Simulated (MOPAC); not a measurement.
**SiHSClF (SMILES F[SiH]([S])Cl): PM7**

What is the adiabatic ionisation energy of SiHSClF at PM7? 

The results are computed with MOPAC 23.2.5.

27 further runs of the same task are left out: 1 that didn't finish, 26 set aside as unsound or not needed.

### 1 The molecule

SiHSClF: 5 atoms, total charge 0, spin state doublet. SMILES: `F[SiH]([S])Cl`. All atoms were displaced at random from a relaxed shape. The run starts from this shape.

Bond lengths: F1–Si2 1.580 Å, Si2–S3 2.116 Å, Si2–Cl4 2.067 Å, Si2–H5 1.439 Å. Angles: F1–Si2–S3 113.4°, F1–Si2–Cl4 108.0°, S3–Si2–Cl4 104.5°, F1–Si2–H5 106.2°, S3–Si2–H5 113.4°, Cl4–Si2–H5 111.3°.

### 2 A structure relaxation at PM7

The input, job.mop:

```
pm7 gnorm=0.01 mullik gradients cycles=300 disp doublet aux(precision=6) threads=1
ClFHSSi

F      0.088169 1    -0.750785 1     1.457546 1
Si     0.148354 1    -0.042450 1     0.046961 1
S     -0.585312 1     1.941770 1     0.073025 1
Cl    -1.127303 1    -1.050546 1    -1.229815 1
H      1.515349 1    -0.141363 1    -0.392955 1
```

Run with:

```
$ mopac job.mop
```

job.out, shortened:

```text
MOPAC v23.2.5
PM7 CALCULATION RESULTS
[...]
 *  GNORM      - EXIT WHEN GRADIENT NORM DROPS BELOW 0.010
[...]
           Empirical Formula: H F Si S Cl  =     5 atoms
      MOLECULAR POINT GROUP   :   C1
[...]
 CYCLE:     1 TIME:   0.117 TIME LEFT:  2.00D  GRAD.:    40.523 HEAT: -110.1573
[...]
 CYCLE:    49 TIME:   0.008 TIME LEFT:  2.00D  GRAD.:     0.009 HEAT: -111.7485
[...]
     SCF FIELD WAS ACHIEVED
[...]
                              SUM =       -111.74848 KCAL/MOL = FINAL HEAT OF FORMATION
          TOTAL ENERGY            =      -1026.91452 EV
          ELECTRONIC ENERGY       =      -2229.50582 EV
          CORE-CORE REPULSION     =       1202.59131 EV
          COSMO AREA              =        120.96 SQUARE ANGSTROMS
          COSMO VOLUME            =        111.49 CUBIC ANGSTROMS
          GRADIENT NORM           =          0.00949          =       0.00424 PER ATOM
          IONIZATION POTENTIAL    =         10.008824 EV
          ALPHA SOMO LUMO (EV)    =        -10.226 -1.618
          BETA  SOMO LUMO (EV)    =        -10.009 -3.444
          NO. OF ALPHA ELECTRONS  =         13
          NO. OF BETA  ELECTRONS  =         12
          MOLECULAR WEIGHT        =        115.6048         POINT GROUP:  C1
[...]
                             CARTESIAN COORDINATES
   1    F        0.033371905    -0.739835583     1.407144566
   2   Si        0.095659564    -0.022848425     0.014006704
   3    S       -0.527153504     1.965586399     0.123767404
   4   Cl       -1.089551308    -1.120074460    -1.195547053
   5    H        1.479508229    -0.014332058    -0.489595749
           Empirical Formula: H F Si S Cl  =     5 atoms
      MOLECULAR POINT GROUP   :   C1
[...]
              NET ATOMIC CHARGES AND DIPOLE CONTRIBUTIONS
  ATOM NO.   TYPE          CHARGE      No. of ELECS.   s-Pop       p-Pop       d-Pop
    1          F          -0.313089        7.3131     1.91975     5.39334
    2         Si           0.346614        3.6534     0.84034     2.56395     0.24909
    3          S          -0.006778        6.0068     1.93018     4.03024     0.04636
    4         Cl          -0.144492        7.1445     1.98024     5.16115     0.00310
    5          H           0.117745        0.8823     0.88225
 DIPOLE           X         Y         Z       TOTAL
 POINT-CHG.     1.719     1.780    -1.544     2.917
 HYBRID        -0.674    -0.462     0.937     1.243
 SUM            1.045     1.318    -0.607     1.788
[...]
                    (S**2)  =    0.756435
[...]
 * JOB ENDED NORMALLY *
[...]
```

Run time: 0.75 s. Hardware: 1 thread of AMD EPYC 7R43 (Zen 3), shared host.

Step by step:

```tsv
step	energy from the first frame kept (eV)	largest force (eV/Å)
0	0.0000	1.1896
2	-0.0373	0.6798
4	-0.0511	0.1766
6	-0.0588	0.1279
8	-0.0611	0.0724
10	-0.0633	0.0663
12	-0.0652	0.0564
14	-0.0667	0.0348
16	-0.0683	0.0290
18	-0.0687	0.0342
20	-0.0689	0.0078
22	-0.0689	0.0038
24	-0.0689	0.0043
26	-0.0690	0.0012
28	-0.0690	0.0008
30	-0.0690	0.0006
32	-0.0690	0.0007
34	-0.0690	0.0008
36	-0.0690	0.0004
38	-0.0690	0.0005
40	-0.0690	0.0003
42	-0.0690	0.0004
44	-0.0690	0.0004
46	-0.0690	0.0005
48	-0.0690	0.0003
```

After the run. Bond lengths: F1–Si2 1.568 Å, Si2–S3 2.087 Å, Si2–Cl4 2.018 Å, Si2–H5 1.473 Å. Angles: F1–Si2–S3 112.2°, F1–Si2–Cl4 105.1°, S3–Si2–Cl4 112.0°, F1–Si2–H5 110.1°, S3–Si2–H5 107.0°, Cl4–Si2–H5 110.5°.

### 3 The singlet cation: a geometry optimisation at PM7

The input, clfhssi.mop:

```
DISP CHARGE=1 CYCLES=300 GNORM=0.05 PM7 AUX(PRECISION=6) T=10M THREADS=1
job ClFHSSi

F      0.033372 +1    -0.739836 +1     1.407145 +1
Si     0.095660 +1    -0.022848 +1     0.014007 +1
S     -0.527154 +1     1.965586 +1     0.123767 +1
Cl    -1.089551 +1    -1.120074 +1    -1.195547 +1
H      1.479508 +1    -0.014332 +1    -0.489596 +1
```

Run with:

```
$ mopac clfhssi.mop
```

clfhssi.out, shortened:

```text
MOPAC v23.2.5
PM7 CALCULATION RESULTS
[...]
 *  GNORM      - EXIT WHEN GRADIENT NORM DROPS BELOW 0.050
[...]
           Empirical Formula: H F Si S Cl  =     5 atoms
      MOLECULAR POINT GROUP   :   C1
[...]
 CYCLE:     1 TIME:   0.086 TIME LEFT: 10.00M  GRAD.:    49.817 HEAT:  128.0854
[...]
 CYCLE:   111 TIME:   0.008 TIME LEFT:  9.98M  GRAD.:     0.044 HEAT:  70.89288
[...]
     SCF FIELD WAS ACHIEVED
[...]
                              SUM =         70.89288 KCAL/MOL = FINAL HEAT OF FORMATION
          TOTAL ENERGY            =      -1018.99215 EV
          ELECTRONIC ENERGY       =      -2223.16177 EV
          CORE-CORE REPULSION     =       1204.16963 EV
          COSMO AREA              =        118.12 SQUARE ANGSTROMS
          COSMO VOLUME            =        107.72 CUBIC ANGSTROMS
          GRADIENT NORM           =          0.04396          =       0.01966 PER ATOM
          IONIZATION POTENTIAL    =         15.836989 EV
          HOMO LUMO ENERGIES (EV) =        -15.837 -8.337
          NO. OF FILLED LEVELS    =         12
          MOLECULAR WEIGHT        =        115.6048         POINT GROUP:  Cs
[...]
                             CARTESIAN COORDINATES
   1    F        0.240452390    -0.806101199     1.343270103
   2   Si       -0.292772450    -0.103287274     0.090648697
   3    S       -0.076968845     1.828519230    -0.176070365
   4   Cl       -1.173690785    -1.251345535    -1.172778201
   5    H        0.590904176     2.249584097     0.939170217
           Empirical Formula: H F Si S Cl  =     5 atoms
      MOLECULAR POINT GROUP   :   Cs
[...]
              NET ATOMIC CHARGES AND DIPOLE CONTRIBUTIONS
  ATOM NO.   TYPE          CHARGE      No. of ELECS.   s-Pop       p-Pop       d-Pop
    1          F          -0.213555        7.2136     1.91306     5.30049
    2         Si           0.381682        3.6183     0.74844     2.58158     0.28831
    3          S           0.429690        5.5703     1.82006     3.62207     0.12818
    4         Cl           0.214164        6.7858     1.97557     4.80728     0.00298
    5          H           0.188019        0.8120     0.81198
 DIPOLE           X         Y         Z       TOTAL
 POINT-CHG.     0.343     5.226    -1.177     5.368
 HYBRID         0.617    -0.722     1.418     1.706
 SUM            0.960     4.504     0.241     4.611
[...]
 * JOB ENDED NORMALLY *
[...]
```

Wall time 1.4 s (1 thread of AMD EPYC 7R43 (Zen 3), shared host).

Steps, from the record of the run:

```tsv
step	energy from the first frame kept (eV)	largest force (eV/Å)
0	0.0000	1.8397
5	-0.0751	0.1439
10	-0.0822	0.0776
15	-0.0951	0.3472
20	-0.1148	0.1913
25	-0.1285	0.2170
30	-0.1459	0.2777
35	-0.1528	0.2826
40	-0.1723	0.3360
45	-0.1965	0.4235
50	-0.1991	0.4027
55	-0.3453	0.6825
60	-0.4718	0.8186
65	-0.5890	0.9078
70	-0.7530	0.9432
75	-0.9643	0.9254
80	-1.2615	0.9606
85	-1.5580	0.6511
90	-1.6699	0.4766
95	-2.1776	1.3518
100	-2.4433	0.7886
105	-2.4794	0.0518
110	-2.4801	0.0013
```

After the run. Bond lengths: F1–Si2 1.532 Å, Si2–S3 1.962 Å, Si2–Cl4 1.921 Å, S3–H5 1.366 Å. Angles: F1–Si2–S3 121.6°, F1–Si2–Cl4 115.0°, S3–Si2–Cl4 123.3°, Si2–S3–H5 104.3°.

### 4 Summary of results

Level: PM7.

```
                                                               quantity            value
                                    run 1, PM7: total energy at the end     -37.73841 Eh
                                              run 1, PM7: dipole moment           1.79 D
                                 run 1, PM7: HOMO energy (over α and β)        -10.01 eV
                                 run 1, PM7: LUMO energy (over α and β)         -3.44 eV
                                          run 1, PM7: dispersion energy     -0.56 kJ/mol
                                          run 1, PM7: heat of formation  -111.7 kcal/mol
                                                       run 1, PM7: ⟨S²⟩            0.756
                                singlet cation: total energy at the end     -37.44727 Eh
                                            singlet cation: HOMO energy        -15.84 eV
                                            singlet cation: LUMO energy         -8.34 eV
                                          singlet cation: HOMO–LUMO gap          7.50 eV
                                      singlet cation: dispersion energy     -0.78 kJ/mol
                                      singlet cation: heat of formation    70.9 kcal/mol
adiabatic ionisation energy (to the singlet cation, no zero-point term)         7.920 eV
```

The adiabatic ionisation energy (to the singlet cation, no zero-point term) is 7.92 eV (764 kJ/mol). The second species lost a bond as it relaxed, so this leads to another structure. The optimisation (run 1, PM7) took 48 steps and changed the energy by -0.069 eV. The optimisation (singlet cation) took 110 steps and changed the energy by -2.480 eV. Bonds broke or formed on the way.
